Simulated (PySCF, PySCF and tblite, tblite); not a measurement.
# C₄H₉NOS: a path driven as rotation about a bond, and NMR exchange

Aim: the barrier and rate of rotation about a bond in C₄H₉NOS (`[H]/N=C/C[S@](=O)CC`), and what it does to NMR lines.

Programs: PySCF 2.14.0 with density-fitted response routines of our own, and tblite 0.8.0. All values are computed, except where a source is named. Atoms count from 0 throughout.

## 1. The molecule as given

16 atoms, charge 0, multiplicity 1; geometry from: force field or distance geometry start.

Bonds of the start (Å): C0–C1 1.51, C0–H7 1.10, C0–H8 1.09, C0–H9 1.10, C1–H10 1.10, C1–H11 1.10, C1–S2 1.81, C4–C5 1.49, C4–H12 1.09, C4–H13 1.10, C5–H14 1.10, C5–N6 1.30, N6–H15 1.04, S2–C4 1.82, S2–O3 1.49.

## 2. GFN2-xTB relaxation, start minimum

What the job is given:

```
{"job": {"xc": "GFN2-xTB", "basis": "xTB", "kind": "relax"}, "charge": 0, "multiplicity": 1}
C      2.030100     0.614000    -0.317700
C      1.235200    -0.509500     0.311400
S      0.104400    -1.303900    -0.850400
O     -0.501300    -2.495300    -0.190000
C     -1.177600    -0.011000    -0.889500
C     -1.855600     0.145700     0.429100
N     -1.773700     1.253900     1.096300
H      2.772900     1.006300     0.391200
H      2.553600     0.276400    -1.214400
H      1.369100     1.449900    -0.595600
H      0.697600    -0.179200     1.207900
H      1.934700    -1.298400     0.641400
H     -0.746700     0.934900    -1.224700
H     -1.927500    -0.325400    -1.625500
H     -2.420400    -0.706700     0.827500
H     -2.302300     1.157300     1.991700
```

Command:

```
$ OMP_NUM_THREADS=1 python ens_run.py task.json out
```

This one command runs the whole study; its stages follow in the order run.

Log:

```text
step      E/eV     max force
  0    -634.62784    2.343
  1    -634.74871    2.035
  2    -634.78981    0.578
  3    -634.80070    0.359
  4    -634.80917    0.307
  5    -634.81837    0.245
  6    -634.82425    0.177
  7    -634.82681    0.117
  8    -634.82813    0.104
  9    -634.82920    0.112
 10    -634.83007    0.085
 11    -634.83067    0.059
 12    -634.83114    0.058
 13    -634.83161    0.060
 14    -634.83215    0.084
 15    -634.83275    0.076
 16    -634.83335    0.060
 17    -634.83386    0.060
 18    -634.83430    0.051
 19    -634.83480    0.064
 20    -634.83549    0.072
 21    -634.83635    0.096
 22    -634.83731    0.088
 23    -634.83839    0.084
 24    -634.83965    0.089
 25    -634.84097    0.100
 26    -634.84208    0.089
 27    -634.84290    0.073
 28    -634.84361    0.075
 29    -634.84442    0.079
 30    -634.84529    0.079
 31    -634.84604    0.070
 32    -634.84663    0.057
 33    -634.84706    0.057
 34    -634.84736    0.052
 35    -634.84764    0.047
 36    -634.84794    0.054
 37    -634.84831    0.060
 38    -634.84882    0.065
 39    -634.84955    0.099
 40    -634.85033    0.063
 41    -634.85109    0.084
 42    -634.85159    0.067
 43    -634.85243    0.090
 44    -634.85330    0.155
 45    -634.85442    0.141
 46    -634.85511    0.126
 47    -634.85559    0.050
 48    -634.85592    0.082
 49    -634.85630    0.077
 50    -634.85662    0.042
 51    -634.85676    0.025
 52    -634.85683    0.021
 53    -634.85694    0.027
 54    -634.85707    0.028
 55    -634.85724    0.034
 56    -634.85740    0.041
 57    -634.85760    0.045
 58    -634.85786    0.047
 59    -634.85821    0.057
 60    -634.85859    0.052
 61    -634.85891    0.061
 62    -634.85913    0.054
 63    -634.85929    0.029
 64    -634.85942    0.037
 65    -634.85954    0.039
 66    -634.85967    0.040
 67    -634.85980    0.030
 68    -634.85992    0.031
 69    -634.86002    0.025
 70    -634.86009    0.029
 71    -634.86018    0.035
 72    -634.86028    0.030
 73    -634.86037    0.023
 74    -634.86044    0.024
 75    -634.86052    0.026
 76    -634.86063    0.036
 77    -634.86078    0.042
 78    -634.86093    0.032
 79    -634.86103    0.022
 80    -634.86108    0.020
 81    -634.86113    0.022
 82    -634.86120    0.026
 83    -634.86126    0.021
 84    -634.86132    0.021
 85    -634.86138    0.023
 86    -634.86147    0.032
 87    -634.86158    0.033
 88    -634.86170    0.029
 89    -634.86181    0.031
 90    -634.86193    0.033
 91    -634.86213    0.048
 92    -634.86245    0.066
 93    -634.86280    0.057
 94    -634.86308    0.040
 95    -634.86325    0.037
 96    -634.86338    0.030
 97    -634.86354    0.035
 98    -634.86372    0.031
 99    -634.86387    0.032
100    -634.86400    0.031
101    -634.86414    0.032
102    -634.86429    0.034
103    -634.86441    0.032
104    -634.86453    0.033
105    -634.86466    0.050
106    -634.86482    0.046
107    -634.86497    0.032
108    -634.86508    0.024
109    -634.86516    0.019
110    -634.86522    0.017
111    -634.86528    0.017
112    -634.86532    0.013
113    -634.86534    0.010
114    -634.86535    0.009
115    -634.86536    0.009
116    -634.86537    0.011
117    -634.86538    0.009
118    -634.86539    0.010
119    -634.86540    0.009
120    -634.86542    0.014
121    -634.86545    0.016
122    -634.86548    0.015
123    -634.86551    0.017
124    -634.86556    0.016
125    -634.86562    0.017
126    -634.86568    0.017
127    -634.86575    0.018
128    -634.86580    0.017
129    -634.86584    0.016
130    -634.86587    0.016
131    -634.86590    0.015
132    -634.86592    0.013
133    -634.86594    0.012
134    -634.86595    0.008
135    -634.86596    0.005
136    -634.86596    0.004
137    -634.86596    0.004
138    -634.86597    0.004
139    -634.86597    0.003
140    -634.86597    0.002
```

Hardware: 1 thread of AMD EPYC 7B13, shared host.

Relaxing gained 0.238 eV and moved the atoms by 0.28 Å on average (rms).

## 3. Relaxed scan, rotation

What the job is given:

```
{"job": {"xc": "GFN2-xTB", "basis": "xTB", "coordinate": [["t", [4, 5, 6, 15], 0.5], ["t", [14, 5, 6, 15], 0.5]], "kind": "drive"}, "charge": 0, "multiplicity": 1}
C      2.095601     0.597986    -0.380605
C      1.183340    -0.353195     0.365740
S      0.105221    -1.261032    -0.831679
O     -0.435850    -2.407755    -0.106288
C     -1.270020     0.036434    -0.900179
C     -1.950092     0.086811     0.404473
N     -1.532457     0.874859     1.294938
H      2.789637     1.073479     0.308838
H      2.671304     0.065746    -1.134887
H      1.522662     1.381014    -0.871500
H      0.545360     0.168939     1.080144
H      1.748046    -1.129114     0.880827
H     -0.769445     0.968372    -1.143701
H     -1.930368    -0.283494    -1.701993
H     -2.763607    -0.635378     0.536952
H     -2.016929     0.825272     2.187508
```

Log:

```text
point  coordinate     E/eV
  0    -75.200     -634.80708
  1    -61.200     -634.63649
  2    -47.000     -634.36130
  3    -31.800     -634.01632
  4    -14.000     -633.88850
  5      0.800     -633.89269
  6     16.000     -633.80172
  7     33.300     -633.97688
  8     48.800     -634.31132
  9     63.100     -634.59313
 10     77.100     -634.77322
 11     91.000     -634.83525
```

Hardware: 1 thread of AMD EPYC 7B13, shared host.

The highest point is number 6, 23.2 kcal/mol above the first.

## 4. Nudged elastic band, leg 1

Changed since step 3:

```diff
@@ -1,2 +1,2 @@
-{"job": {"xc": "GFN2-xTB", "basis": "xTB", "coordinate": [["t", [4, 5, 6, 15], 0.5], ["t", [14, 5, 6, 15], 0.5]], "kind": "drive"}, "charge": 0, "multiplicity": 1}
+{"job": {"xc": "GFN2-xTB", "basis": "xTB", "kind": "neb"}, "charge": 0, "multiplicity": 1}
 C      2.095601     0.597986    -0.380605
```

Log:

```text
image   E - E0 / eV
  0       0.0000
  1       9.9655
  2       4.3429
  3       0.0877
  4       0.0446
  5       0.0580
  6       0.0264
```

Hardware: 1 thread of AMD EPYC 7B13, shared host.

The run did not converge, so its numbers are no properties of the molecule.

## 5. Saddle search, leg 1

What the job is given:

```
{"job": {"xc": "GFN2-xTB", "basis": "xTB", "kind": "saddle"}, "charge": 0, "multiplicity": 1}
C      2.072170     0.581119    -0.327404
C      1.174570    -0.434574     0.347471
S      0.086072    -1.258237    -0.910392
O     -0.459972    -2.445437    -0.255752
C     -1.256491     0.045156    -0.878377
C     -1.970922     0.004031     0.440722
N     -1.837106     0.843772     1.325743
H      2.747392     1.032678     0.396036
H      2.664571     0.099017    -1.101383
H      1.492791     1.379562    -0.785447
H      0.541104     0.009339     1.112628
H      1.750939    -1.246344     0.788653
H     -0.761897     0.995285    -1.060799
H     -1.920940    -0.207472    -1.703029
H     -2.618890    -0.881306     0.556857
H     -1.703391     1.483408     2.054474
```

Log:

```text
step      E/eV     max force
  0    -633.88850   0.2167
  1    -633.89465   0.1111
  2    -633.89648   0.2230
  3    -633.89595   0.0344
  4    -633.89705   0.0265
  5    -633.89808   0.0520
  6    -633.89910   0.0338
  7    -633.89966   0.0837
  8    -633.89957   0.0112
  9    -633.90005   0.0273
 10    -633.89979   0.0044
 11    -633.90007   0.0064
 12    -633.90034   0.0091
 13    -633.90061   0.0091
 14    -633.90096   0.0158
 15    -633.90132   0.0129
 16    -633.90181   0.0193
 17    -633.90224   0.0272
 18    -633.90267   0.0259
 19    -633.90296   0.0518
 20    -633.90293   0.0121
 21    -633.90315   0.0136
 22    -633.90323   0.0156
 23    -633.90325   0.0022
lowest wavenumbers (cm-1): -1119.0 39.6 67.8 102.9 179.4 185.0
```

Point group C1; 1 imaginary mode, 1119i cm⁻¹, carried by H15, N6. It was not shown to link both ends.

At the saddle the angle C5–N6–H15 (178°) is nearly straight.

## 6. Shieldings, start: PBE0/pcSseg-1

What the job is given:

```
{"job": {"kind": "nmr", "xc": "PBE0", "basis": "pcSseg-1", "pop": false}, "charge": 0, "multiplicity": 1}
C      2.095601     0.597986    -0.380605
C      1.183340    -0.353195     0.365740
S      0.105221    -1.261032    -0.831679
O     -0.435850    -2.407755    -0.106288
C     -1.270020     0.036434    -0.900179
C     -1.950092     0.086811     0.404473
N     -1.532457     0.874859     1.294938
H      2.789637     1.073479     0.308838
H      2.671304     0.065746    -1.134887
H      1.522662     1.381014    -0.871500
H      0.545360     0.168939     1.080144
H      1.748046    -1.129114     0.880827
H     -0.769445     0.968372    -1.143701
H     -1.930368    -0.283494    -1.701993
H     -2.763607    -0.635378     0.536952
H     -2.016929     0.825272     2.187508
```

Log:

```text
coarse grid: 13696 points
cycle   1  E = -685.1880909071  dE =  1.069e+00  |g| = 9.265e-01  |ddm| = 3.664e+00
cycle   2  E = -684.4728822764  dE =  7.152e-01  |g| = 2.071e+00  |ddm| = 3.907e+00
cycle   3  E = -685.3418019484  dE = -8.689e-01  |g| = 2.661e-01  |ddm| = 3.308e+00
cycle   4  E = -685.3558827218  dE = -1.408e-02  |g| = 1.233e-01  |ddm| = 4.109e-01
cycle   5  E = -685.3589697515  dE = -3.087e-03  |g| = 4.361e-02  |ddm| = 1.469e-01
cycle   6  E = -685.3593815336  dE = -4.118e-04  |g| = 1.093e-02  |ddm| = 3.974e-02
cycle   7  E = -685.3594074163  dE = -2.588e-05  |g| = 2.544e-03  |ddm| = 1.101e-02
cycle   8  E = -685.3594090002  dE = -1.584e-06  |g| = 5.266e-04  |ddm| = 4.086e-03
final grid: 127128 points
cycle   9  E = -685.4122106198  dE = -3.344e-05  |g| = 1.158e-02  |ddm| = 2.969e-02
cycle  10  E = -685.4121586266  dE =  5.199e-05  |g| = 1.930e-02  |ddm| = 3.241e-02
cycle  11  E = -685.4122395979  dE = -8.097e-05  |g| = 3.028e-03  |ddm| = 2.385e-02
cycle  12  E = -685.4122413803  dE = -1.782e-06  |g| = 3.202e-04  |ddm| = 2.959e-03
cycle  13  E = -685.4122414046  dE = -2.427e-08  |g| = 1.244e-04  |ddm| = 5.906e-04
cycle  14  E = -685.4122414074  dE = -2.795e-09  |g| = 6.164e-05  |ddm| = 1.528e-04
cycle  15  E = -685.4122414082  dE = -7.838e-10  |g| = 1.938e-05  |ddm| = 5.680e-05
converged SCF energy = -685.4122414082

GIAO shielding tensors (ppm)
atom      isotropic    diamagn.    paramagn.     s11        s22        s33       span
  0 C      178.513     247.823     -69.310    171.612    176.025    187.903     16.290
  1 C      136.609     255.078    -118.469     92.959    142.250    174.617     81.658
  2 S      118.047    1053.309    -935.262    -60.839     18.094    396.885    457.723
  3 O      268.164     398.197    -130.033     36.351    284.497    483.646    447.295
  4 C      129.116     256.175    -127.059    103.526    132.671    151.152     47.626
  5 C        9.760     252.342    -242.582    -93.204    -14.101    136.584    229.788
  6 N     -114.764     322.758    -437.523   -463.460   -106.719    225.886    689.346
  7 H       30.429      28.283       2.146     25.861     27.440     37.986     12.124
  8 H       30.612      28.999       1.613     26.063     28.629     37.145     11.082
  9 H       31.228      30.587       0.642     26.472     30.679     36.535     10.063
 10 H       27.079      32.577      -5.498     23.337     26.380     31.519      8.182
 11 H       29.623      31.823      -2.200     25.645     28.721     34.503      8.858
 12 H       29.586      32.527      -2.941     26.249     28.558     33.951      7.702
 13 H       27.713      31.166      -3.452     25.883     26.846     30.411      4.528
 14 H       23.130      29.480      -6.350     20.595     24.149     24.647      4.052
 15 H       20.001      29.764      -9.763     12.182     23.313     24.508     12.326
```

Run time: 18 s. Hardware: 1 thread of AMD EPYC 7B13, shared host; peak memory 0.78 GiB.

In short: HOMO -6.56 eV, LUMO -0.95 eV; dipole 2.41 D.

## 7. Shieldings, saddle of leg 1: PBE0/pcSseg-1

What the job is given:

```
{"job": {"kind": "nmr", "xc": "PBE0", "basis": "pcSseg-1", "pop": false}, "charge": 0, "multiplicity": 1}
C      1.810788     0.660980    -0.083257
C      1.186607    -0.652932     0.334862
S      0.112066    -1.350675    -1.008990
O     -0.473036    -2.565340    -0.443965
C     -1.233846    -0.053683    -0.958986
C     -1.748221     0.152894     0.434166
N     -1.553973     1.164496     1.101072
H      2.590198     0.950105     0.619080
H      2.258324     0.569875    -1.070957
H      1.066785     1.453011    -0.105647
H      0.583969    -0.561788     1.236201
H      1.945286    -1.419710     0.492629
H     -0.814893     0.850662    -1.392561
H     -2.013986    -0.461176    -1.600362
H     -2.291111    -0.722626     0.829237
H     -1.424957     1.985908     1.617476
```

Log:

```text
coarse grid: 13696 points
cycle   1  E = -685.1381403578  dE =  1.146e+00  |g| = 9.446e-01  |ddm| = 3.677e+00
cycle   2  E = -684.4235038507  dE =  7.146e-01  |g| = 2.080e+00  |ddm| = 3.767e+00
cycle   3  E = -685.2958055395  dE = -8.723e-01  |g| = 2.786e-01  |ddm| = 3.208e+00
cycle   4  E = -685.3114547545  dE = -1.565e-02  |g| = 1.191e-01  |ddm| = 4.044e-01
cycle   5  E = -685.3143168747  dE = -2.862e-03  |g| = 4.188e-02  |ddm| = 1.438e-01
cycle   6  E = -685.3146994512  dE = -3.826e-04  |g| = 1.091e-02  |ddm| = 4.198e-02
cycle   7  E = -685.3147249594  dE = -2.551e-05  |g| = 2.537e-03  |ddm| = 1.084e-02
cycle   8  E = -685.3147265239  dE = -1.564e-06  |g| = 5.321e-04  |ddm| = 4.053e-03
final grid: 127128 points
cycle   9  E = -685.3680875251  dE = -2.633e-05  |g| = 1.187e-02  |ddm| = 3.125e-02
cycle  10  E = -685.3680321030  dE =  5.542e-05  |g| = 1.985e-02  |ddm| = 3.257e-02
cycle  11  E = -685.3681181143  dE = -8.601e-05  |g| = 3.026e-03  |ddm| = 2.393e-02
cycle  12  E = -685.3681198676  dE = -1.753e-06  |g| = 2.857e-04  |ddm| = 2.825e-03
cycle  13  E = -685.3681198872  dE = -1.964e-08  |g| = 1.262e-04  |ddm| = 5.351e-04
cycle  14  E = -685.3681198902  dE = -2.956e-09  |g| = 6.100e-05  |ddm| = 1.533e-04
cycle  15  E = -685.3681198910  dE = -7.913e-10  |g| = 1.600e-05  |ddm| = 5.893e-05
converged SCF energy = -685.3681198910

GIAO shielding tensors (ppm)
atom      isotropic    diamagn.    paramagn.     s11        s22        s33       span
  0 C      179.135     249.594     -70.459    172.076    177.263    188.066     15.990
  1 C      133.353     254.632    -121.279     98.396    129.510    172.154     73.758
  2 S      137.236    1052.853    -915.617    -41.940     24.944    428.703    470.643
  3 O      269.354     397.180    -127.826     46.401    283.013    478.647    432.245
  4 C      122.075     255.778    -133.703    103.980    124.378    137.866     33.885
  5 C       31.103     251.058    -219.955    -22.217    -20.802    136.328    158.545
  6 N     -186.615     326.161    -512.776   -827.841    -69.840    337.835   1165.677
  7 H       30.612      29.057       1.555     26.192     27.277     38.367     12.175
  8 H       30.974      29.853       1.121     26.567     29.127     37.228     10.661
  9 H       30.924      32.064      -1.141     25.445     31.079     36.248     10.803
 10 H       28.584      33.153      -4.569     26.479     28.475     30.799      4.320
 11 H       28.972      31.137      -2.166     25.284     28.175     33.456      8.171
 12 H       29.751      32.167      -2.417     27.081     29.286     32.886      5.805
 13 H       27.736      30.616      -2.880     26.387     26.950     29.870      3.482
 14 H       21.974      28.580      -6.606     18.257     20.674     26.992      8.736
 15 H        6.712      33.284     -26.572    -25.135     22.064     23.206     48.341
```

Run time: 18 s. Hardware: 1 thread of AMD EPYC 7B13, shared host; peak memory 0.84 GiB.

Key values: HOMO -6.04 eV, LUMO -0.66 eV; dipole 3.99 D.

## 8. Shieldings, end: PBE0/pcSseg-1

What the job is given:

```
{"job": {"kind": "nmr", "xc": "PBE0", "basis": "pcSseg-1", "pop": false}, "charge": 0, "multiplicity": 1}
C      1.863206     0.747565     0.076866
C      1.195920    -0.596061     0.281637
S      0.185922    -1.068260    -1.204607
O     -0.319731    -2.408585    -0.925623
C     -1.260463     0.091907    -0.897479
C     -1.816870    -0.116619     0.462261
N     -1.871102     0.701130     1.411759
H      2.578621     0.939429     0.873771
H      2.394756     0.765570    -0.872334
H      1.135455     1.555364     0.081438
H      0.555819    -0.618099     1.161900
H      1.934529    -1.393150     0.364237
H     -0.904204     1.106658    -1.068821
H     -1.983307    -0.189867    -1.662528
H     -2.186585    -1.119580     0.656212
H     -1.517325     1.635598     1.204173
```

Log:

```text
coarse grid: 13696 points
cycle   1  E = -685.1816337629  dE =  1.070e+00  |g| = 9.374e-01  |ddm| = 3.652e+00
cycle   2  E = -684.4053695226  dE =  7.763e-01  |g| = 2.142e+00  |ddm| = 3.916e+00
cycle   3  E = -685.3407196076  dE = -9.354e-01  |g| = 2.631e-01  |ddm| = 3.318e+00
cycle   4  E = -685.3540876189  dE = -1.337e-02  |g| = 1.288e-01  |ddm| = 3.994e-01
cycle   5  E = -685.3574887469  dE = -3.401e-03  |g| = 4.252e-02  |ddm| = 1.434e-01
cycle   6  E = -685.3578764551  dE = -3.877e-04  |g| = 1.173e-02  |ddm| = 3.984e-02
cycle   7  E = -685.3579063282  dE = -2.987e-05  |g| = 2.500e-03  |ddm| = 1.135e-02
cycle   8  E = -685.3579078436  dE = -1.515e-06  |g| = 5.576e-04  |ddm| = 4.132e-03
final grid: 127128 points
cycle   9  E = -685.4095453937  dE = -2.776e-05  |g| = 1.180e-02  |ddm| = 3.390e-02
cycle  10  E = -685.4094899085  dE =  5.549e-05  |g| = 1.986e-02  |ddm| = 3.254e-02
cycle  11  E = -685.4095755529  dE = -8.564e-05  |g| = 3.008e-03  |ddm| = 2.394e-02
cycle  12  E = -685.4095773008  dE = -1.748e-06  |g| = 2.691e-04  |ddm| = 2.790e-03
cycle  13  E = -685.4095773166  dE = -1.584e-08  |g| = 1.479e-04  |ddm| = 4.856e-04
cycle  14  E = -685.4095773209  dE = -4.249e-09  |g| = 6.130e-05  |ddm| = 1.537e-04
cycle  15  E = -685.4095773217  dE = -8.195e-10  |g| = 1.623e-05  |ddm| = 6.583e-05
converged SCF energy = -685.4095773217

GIAO shielding tensors (ppm)
atom      isotropic    diamagn.    paramagn.     s11        s22        s33       span
  0 C      178.546     249.465     -70.919    172.201    175.852    187.587     15.386
  1 C      133.842     255.370    -121.528     97.279    130.881    173.366     76.087
  2 S      145.442    1053.606    -908.164    -24.032     24.807    435.552    459.584
  3 O      267.116     397.550    -130.433     42.673    280.308    478.368    435.696
  4 C      124.855     257.700    -132.844    103.718    124.887    145.960     42.242
  5 C       15.475     253.623    -238.148    -95.804      0.366    141.864    237.667
  6 N     -114.504     322.595    -437.098   -467.154   -101.140    224.783    691.938
  7 H       30.408      28.910       1.498     25.978     27.148     38.098     12.120
  8 H       30.767      29.786       0.980     26.360     28.787     37.152     10.792
  9 H       31.362      32.437      -1.076     26.154     31.266     36.666     10.512
 10 H       28.520      33.551      -5.031     26.212     28.332     31.016      4.803
 11 H       29.110      31.495      -2.385     25.302     28.289     33.739      8.436
 12 H       29.649      33.543      -3.894     27.169     28.857     32.920      5.751
 13 H       27.931      30.928      -2.997     25.801     26.958     31.033      5.232
 14 H       23.486      30.046      -6.560     21.008     21.781     27.670      6.663
 15 H       20.584      34.244     -13.660      9.199     24.655     27.899     18.700
```

Wall time 19 s (1 thread of AMD EPYC 7B13, shared host); peak memory 0.78 GiB.

This run: HOMO -6.74 eV, LUMO -0.76 eV; dipole 4.10 D.

[end of part 1 of 2]
